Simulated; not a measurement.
# I- + ClH (HICl−): an exchange reaction of three atoms

How does the energy of I- + ClH (the system I + ClH), charge −1 change over two coordinates at once? A grid of runs gives the map.

Program: an electronic-structure code. Level of theory: RKS PBE0-D4/def2-TZVPD. These are calculated values, not measurements.

## (1) Reference: I− by itself

Contents of input.yaml:

```yaml
crystal:
  periodic: [false, false, false]
  atoms:
    - { symbol: I, position_ang: [0.0, 0.0, 0.0] }
total_charge: -1
basis:
  gaussian: { orbitals: def2-TZVPD }
hamiltonian:
  xc: pbe0
```

The run is started by

```bash
dft run input.yaml --threads 1 --pin off --max-ram 2560MiB --backend cpu --events-out ev --progress --plain --runs-dir out
```

Standard output:

```text
Warning: RAYON_NUM_THREADS=1 ignored (pool sized by the plan → 1); use --threads N
Engine: dft, aarch64-unknown-linux-gnu
Functional definition: PBE0
  parameter a = 0.25
  parameter kappa = 0.804
  parameter beta = 0.06672455060314922
  exchange = (1 - a)*pbe_x(kappa = kappa, mu = beta*pi^2/3) + a*exact_x
  correlation = pbe_c(beta = beta)
400 factors; their error is unknown
mean field evaluation 1: about -8102.6893 eV, gradient 2.1e1 eV
mean field evaluation 2: about -8102.7814 eV, gradient 2.1e1 eV
mean field evaluation 4: about -8103.6370 eV, gradient 8.3e-2 eV
mean field evaluation 8: about -8103.8882 eV, gradient 7.9e-5 eV
mean field -8103.88824181 eV, -297.8123998737 hartree, gradient 2.2e-6 eV, S^2 0.000000; 0 other end points of the search recorded, 0 dependent functions left out
reference -8103.88826645 eV, -297.8124007793 hartree; 13, 13 occupied and 46, 46 virtual orbitals, 400 factors
Total energy: -8103.88826645 eV, -297.8124007793 hartree
```

Wall time 0.5 s (1 thread of Arm Neoverse V2, shared host); peak memory 0.08 GiB.

## (2) Reference: HCl by itself

Contents of input.yaml:

```yaml
crystal:
  periodic: [false, false, false]
  atoms:
    - { symbol: Cl, position_ang: [0.0, 0.0, 0.0] }
    - { symbol: H, position_ang: [1.33, 0.0, 0.0] }
basis:
  gaussian: { orbitals: def2-TZVPD }
hamiltonian:
  xc: pbe0
  dispersion: d4
output:
  forces: true
relax:
  f_tol: 0.003
  max_steps: 120
```

The run is started by

```bash
dft run input.yaml --threads 1 --pin off --max-ram 2560MiB --backend cpu --events-out ev --progress --plain --runs-dir out
```

Standard output, shortened:

```text
Warning: RAYON_NUM_THREADS=1 ignored (pool sized by the plan → 1); use --threads N
[...]
[... 1 set-up line as earlier in the session ...]
[...]
359 factors; their error is unknown
[...]
mean field -12535.32030318 eV, -460.6645243964 hartree, gradient 4.2e-5 eV, S^2 0.000000; 0 other end points of the search recorded, 0 dependent functions left out
[...]
reference -12535.32033664 eV, -460.6645256261 hartree; 9, 9 occupied and 46, 46 virtual orbitals, 359 factors
relax step   1: F+E_penalty+E_count = -12535.32491961 eV  Δ(F+E_penalty+E_count) = +0.000e0 eV  max|allowed force component| = 1.430e0 eV/Å  Δτ_max = 0.0000 Å  (22 SCF iters, accepted)
[...]
relax step   4: F+E_penalty+E_count = -12535.36277399 eV  Δ(F+E_penalty+E_count) = -3.602e-5 eV  max|allowed force component| = 1.662e-2 eV/Å  Δτ_max = 0.0010 Å  (20 SCF iters, accepted)
[...]
relax step   5: F+E_penalty+E_count = -12535.36277827 eV  Δ(F+E_penalty+E_count) = -4.277e-6 eV  max|allowed force component| = 1.097e-5 eV/Å  Δτ_max = 0.0003 Å  (18 SCF iters, accepted)
359 factors; their error is unknown
mean field -12535.35819994 eV, -460.6659170769 hartree, gradient 3.0e-5 eV, S^2 0.000000; 1 other end points of the search recorded, 0 dependent functions left out
[...]
reference -12535.35823301 eV, -460.6659182923 hartree; 9, 9 occupied and 46, 46 virtual orbitals, 359 factors
Total energy: -12535.36281134 eV, -460.6660865427 hartree
Atom 0 at     0.025302    -0.000000    -0.000000 Å, force     0.000011     0.000000     0.000000 eV/Å
Atom 1 at     1.304698     0.000000     0.000000 Å, force    -0.000011    -0.000000    -0.000000 eV/Å
Dipole moment:     0.233482    -0.000000    -0.000000 e Å
```

Wall time 2.5 s (1 thread of Arm Neoverse V2, shared host); peak memory 0.09 GiB.

The steps of the relaxation:

```
step  energy from step 1 (eV)  largest force component (eV/Å)
   1                   0.0000                          1.4298
   2                  -0.0322                          0.5841
   3                  -0.0378                          0.0512
   4                  -0.0379                          0.0166
   5                  -0.0379                          0.0000
```

The bond:

| bond | before (Å) | after (Å) | change (Å) |
| --- | --- | --- | --- |
| Cl1–H2 | 1.330 | 1.279 | -0.051 |

## (3) Plan of the scan

The axes are (1) distance I1–Cl2: 15 values from 1.928 to 4.328 Å; (2) distance Cl2–H3: 15 values from 1.064 to 3.464 Å.

Nothing else is relaxed (the angle I1–Cl2–H3 is fixed at 180 degrees). Energies count from I with charge -1 far from the relaxed ClH (each part in its own basis).

Of the runs on the grid, 3 are shown in the steps below; the others differ only in the two coordinates.

## (4) Grid point distance I1–Cl2 = 2.399 Å, distance Cl2–H3 = 2.039 Å

Contents of input.yaml:

```yaml
crystal:
  periodic: [false, false, false]
  atoms:
    - { symbol: I, position_ang: [-2.399, 0.0, 0.0] }
    - { symbol: Cl, position_ang: [0.0, 0.0, 0.0] }
    - { symbol: H, position_ang: [2.039, 0.0, 0.0] }
total_charge: -1
basis:
  gaussian: { orbitals: def2-TZVPD }
hamiltonian:
  xc: pbe0
  dispersion: d4
output:
  forces: true
```

The run is started by

```bash
dft run input.yaml --threads 1 --pin off --max-ram 2560MiB --backend cpu --events-out ev --progress --plain --runs-dir out
```

Standard output, shortened:

```text
Warning: RAYON_NUM_THREADS=1 ignored (pool sized by the plan → 1); use --threads N
[...]
[... 1 set-up line as earlier in the session ...]
[...]
818 factors; their error is unknown
[...]
mean field -20636.68676543 eV, -758.3842505807 hartree, gradient 3.7e-5 eV, S^2 0.000000; 0 other end points of the search recorded, 0 dependent functions left out
[...]
reference -20636.68680486 eV, -758.3842520300 hartree; 22, 22 occupied and 92, 92 virtual orbitals, 818 factors
Total energy: -20636.74364333 eV, -758.3863408051 hartree
Atom 0 at    -2.399000     0.000000     0.000000 Å, force    -2.664453    -0.000000    -0.000000 eV/Å
Atom 1 at     0.000000     0.000000     0.000000 Å, force     4.158104     0.000000     0.000000 eV/Å
Atom 2 at     2.039000     0.000000     0.000000 Å, force    -1.493652    -0.000000    -0.000000 eV/Å
Dipole moment:    -1.187690     0.000000    -0.000000 e Å
```

Run time: 2.7 s. Hardware: 1 thread of Arm Neoverse V2, shared host; peak memory 0.18 GiB.

That is 242 kJ/mol from the zero.

## (5) Point distance I1–Cl2 = 3.279 Å, distance Cl2–H3 = 2.415 Å

Contents of input.yaml:

```yaml
crystal:
  periodic: [false, false, false]
  atoms:
    - { symbol: I, position_ang: [-3.279, 0.0, 0.0] }
    - { symbol: Cl, position_ang: [0.0, 0.0, 0.0] }
    - { symbol: H, position_ang: [2.415, 0.0, 0.0] }
total_charge: -1
basis:
  gaussian: { orbitals: def2-TZVPD }
hamiltonian:
  xc: pbe0
  dispersion: d4
output:
  forces: true
```

The run is started by

```bash
dft run input.yaml --threads 1 --pin off --max-ram 2560MiB --backend cpu --events-out ev --progress --plain --runs-dir out
```

Standard output, shortened:

```text
Warning: RAYON_NUM_THREADS=1 ignored (pool sized by the plan → 1); use --threads N
[...]
[... 1 set-up line as earlier in the session ...]
[...]
818 factors; their error is unknown
[...]
mean field -20636.03306819 eV, -758.3602276504 hartree, gradient 5.7e-6 eV, S^2 0.000000; 0 other end points of the search recorded, 0 dependent functions left out
[...]
reference -20636.03311112 eV, -758.3602292282 hartree; 22, 22 occupied and 92, 92 virtual orbitals, 818 factors
Total energy: -20636.07835349 eV, -758.3618918546 hartree
Atom 0 at    -3.279000     0.000000     0.000000 Å, force     0.755186    -0.000000    -0.000000 eV/Å
Atom 1 at     0.000000     0.000000     0.000000 Å, force     1.180131     0.000000     0.000000 eV/Å
Atom 2 at     2.415000     0.000000     0.000000 Å, force    -1.935317    -0.000000    -0.000000 eV/Å
Dipole moment:    -0.911822     0.000000    -0.000000 e Å
```

Wall time 2.7 s (1 thread of Arm Neoverse V2, shared host); peak memory 0.18 GiB.

Energy on the map's scale: 306 kJ/mol.

## (6) Grid point distance I1–Cl2 = 3.892 Å, distance Cl2–H3 = 1.255 Å

Contents of input.yaml:

```yaml
crystal:
  periodic: [false, false, false]
  atoms:
    - { symbol: I, position_ang: [-3.892, 0.0, 0.0] }
    - { symbol: Cl, position_ang: [0.0, 0.0, 0.0] }
    - { symbol: H, position_ang: [1.255, 0.0, 0.0] }
total_charge: -1
basis:
  gaussian: { orbitals: def2-TZVPD }
hamiltonian:
  xc: pbe0
  dispersion: d4
output:
  forces: true
```

The run is started by

```bash
dft run input.yaml --threads 1 --pin off --max-ram 2560MiB --backend cpu --events-out ev --progress --plain --runs-dir out
```

Standard output, shortened:

```text
Warning: RAYON_NUM_THREADS=1 ignored (pool sized by the plan → 1); use --threads N
[...]
[... 1 set-up line as earlier in the session ...]
[...]
818 factors; their error is unknown
[...]
mean field -20639.24723322 eV, -758.4783460365 hartree, gradient 1.8e-5 eV, S^2 0.000000; 0 other end points of the search recorded, 0 dependent functions left out
[...]
reference -20639.24727400 eV, -758.4783475352 hartree; 22, 22 occupied and 92, 92 virtual orbitals, 818 factors
Total energy: -20639.28080804 eV, -758.4795798885 hartree
Atom 0 at    -3.892000     0.000000     0.000000 Å, force     0.022213     0.000000    -0.000000 eV/Å
Atom 1 at     0.000000     0.000000     0.000000 Å, force    -0.958961    -0.000000     0.000000 eV/Å
Atom 2 at     1.255000     0.000000     0.000000 Å, force     0.936748     0.000000    -0.000000 eV/Å
Dipole moment:     1.022621    -0.000000    -0.000000 e Å
```

Run time: 2.6 s. Hardware: 1 thread of Arm Neoverse V2, shared host; peak memory 0.18 GiB.

Energy on the map's scale: −2.9 kJ/mol.

## (7) Energy over the grid

225 points were computed. Energies in kJ/mol, from I with charge -1 far from the relaxed ClH (each part in its own basis):

```
distance Cl2–H3 (Å) ↓, distance I1–Cl2 (Å) →  1.928  2.006  2.119  2.252  2.399  2.557  2.726  2.903  3.087  3.279  3.478  3.682  3.892  4.108  4.328
                                       3.464    647    546    453    394    365    359    366    381    400    418    436    451    463    473    480
                                       3.244    641    539    445    385    355    348    354    369    387    405    422    437    449    458    466
                                       3.028    634    531    436    374    343    334    339    353    370    388    404    419    430    440    447
                                       2.818    628    524    425    361    328    317    321    333    349    366    382    396    407    417    424
                                       2.614    622    516    414    347    310    297    299    309    324    339    354    367    378    387    394
                                       2.415    617    508    403    331    290    273    271    279    292    306    320    332    343    351    357
                                       2.223    615    502    391    313    267    245    239    244    254    266    278    289    299    307    313
                                       2.039    616    498    381    295    242    214    203    203    210    219    229    239    247    254    259
                                       1.862    623    499    372    277    215    180    162    157    159    165    173    180    187    192    197
                                       1.693    638    506    368    262    190    145    120    108    105    107    111    116    121    125    129
                                       1.535    662    522    373    254    170    115     81     63     54     52     52     55     57     60     62
                                       1.388    703    553    391    260    163     98     56     31     17     11      9      9     10     11     13
                                       1.255    770    611    437    292    185    110     61     30     13      3     −1     −3     −3     −2     −1
                                       1.142    870    703    519    364    248    166    111     76     56     44     38     36     35     35     36
                                       1.064    980    809    618    457    335    248    190    153    131    118    112    108    107    108    108
```

On the same grid, largest force on an atom (eV/Å):

```
distance Cl2–H3 (Å) ↓, distance I1–Cl2 (Å) →  1.928  2.006  2.119  2.252  2.399  2.557  2.726  2.903  3.087  3.279  3.478  3.682  3.892  4.108  4.328
                                       3.464   16.2   11.4    6.8    3.5    1.5    0.5    0.7    1.0    1.0    1.0    0.8    0.7    0.6    0.6    0.6
                                       3.244   16.3   11.5    6.9    3.7    1.7    0.6    0.7    1.0    1.0    0.9    0.8    0.8    0.8    0.8    0.8
                                       3.028   16.5   11.7    7.1    3.9    1.9    0.8    0.8    0.9    1.0    0.9    1.0    1.0    1.0    1.0    1.0
                                       2.818   16.7   11.9    7.4    4.2    2.2    1.1    1.0    1.1    1.2    1.2    1.2    1.3    1.3    1.3    1.3
                                       2.614   16.9   12.2    7.7    4.5    2.6    1.4    1.3    1.4    1.5    1.5    1.6    1.6    1.7    1.7    1.7
                                       2.415   17.2   12.6    8.1    5.0    3.0    1.9    1.6    1.7    1.8    1.9    2.0    2.1    2.1    2.1    2.1
                                       2.223   17.6   13.0    8.6    5.5    3.5    2.4    1.9    2.1    2.3    2.4    2.5    2.6    2.6    2.7    2.7
                                       2.039   18.2   13.5    9.1    6.1    4.2    3.1    2.5    2.5    2.7    2.9    3.0    3.1    3.2    3.3    3.3
                                       1.862   19.0   14.2    9.7    6.7    4.8    3.7    3.1    2.9    3.2    3.4    3.6    3.7    3.8    3.9    4.0
                                       1.693   20.1   15.2   10.3    7.3    5.4    4.3    3.7    3.4    3.4    3.7    3.9    4.1    4.2    4.3    4.4
                                       1.535   21.2   16.4   11.3    7.7    5.7    4.5    3.8    3.5    3.4    3.5    3.7    3.8    4.0    4.1    4.1
                                       1.388   22.5   17.6   12.4    8.4    5.4    3.7    2.9    2.5    2.3    2.2    2.3    2.4    2.5    2.5    2.6
                                       1.255   23.7   18.8   13.5    9.3    6.1    3.9    2.3    1.8    1.5    1.3    1.1    1.0    1.0    0.9    0.9
                                       1.142   24.7   19.8   14.4   10.0    8.7    8.1    7.6    7.3    7.0    6.8    6.7    6.7    6.6    6.6    6.6
                                       1.064   25.4   20.4   16.3   15.5   14.8   14.3   13.9   13.6   13.4   13.2   13.1   13.1   13.0   13.0   13.0
```

## (8) Results

| quantity | value |
| --- | --- |
| lowest point | distance I1–Cl2 = 3.892 Å, distance Cl2–H3 = 1.255 Å, −2.9 kJ/mol |
| highest computed point | distance I1–Cl2 = 1.928 Å, distance Cl2–H3 = 1.064 Å, 983 kJ/mol above the lowest |
| largest force on an atom (eV/Å) | 0.5 at distance I1–Cl2 = 2.557 Å, distance Cl2–H3 = 3.464 Å to 25.4 at distance I1–Cl2 = 1.928 Å, distance Cl2–H3 = 1.064 Å; 1.0 at the lowest point |
| time for the whole task | 11 min on 1 thread, shared host |

In words: The lowest computed point is at distance I1–Cl2 = 3.892 Å, distance Cl2–H3 = 1.255 Å, −2.9 kJ/mol from I with charge -1 far from the relaxed ClH (each part in its own basis). The highest computed point, distance I1–Cl2 = 1.928 Å, distance Cl2–H3 = 1.064 Å, lies 983 kJ/mol above the lowest. The reference is spin-restricted, so regions with a bond pulled apart lie too high.
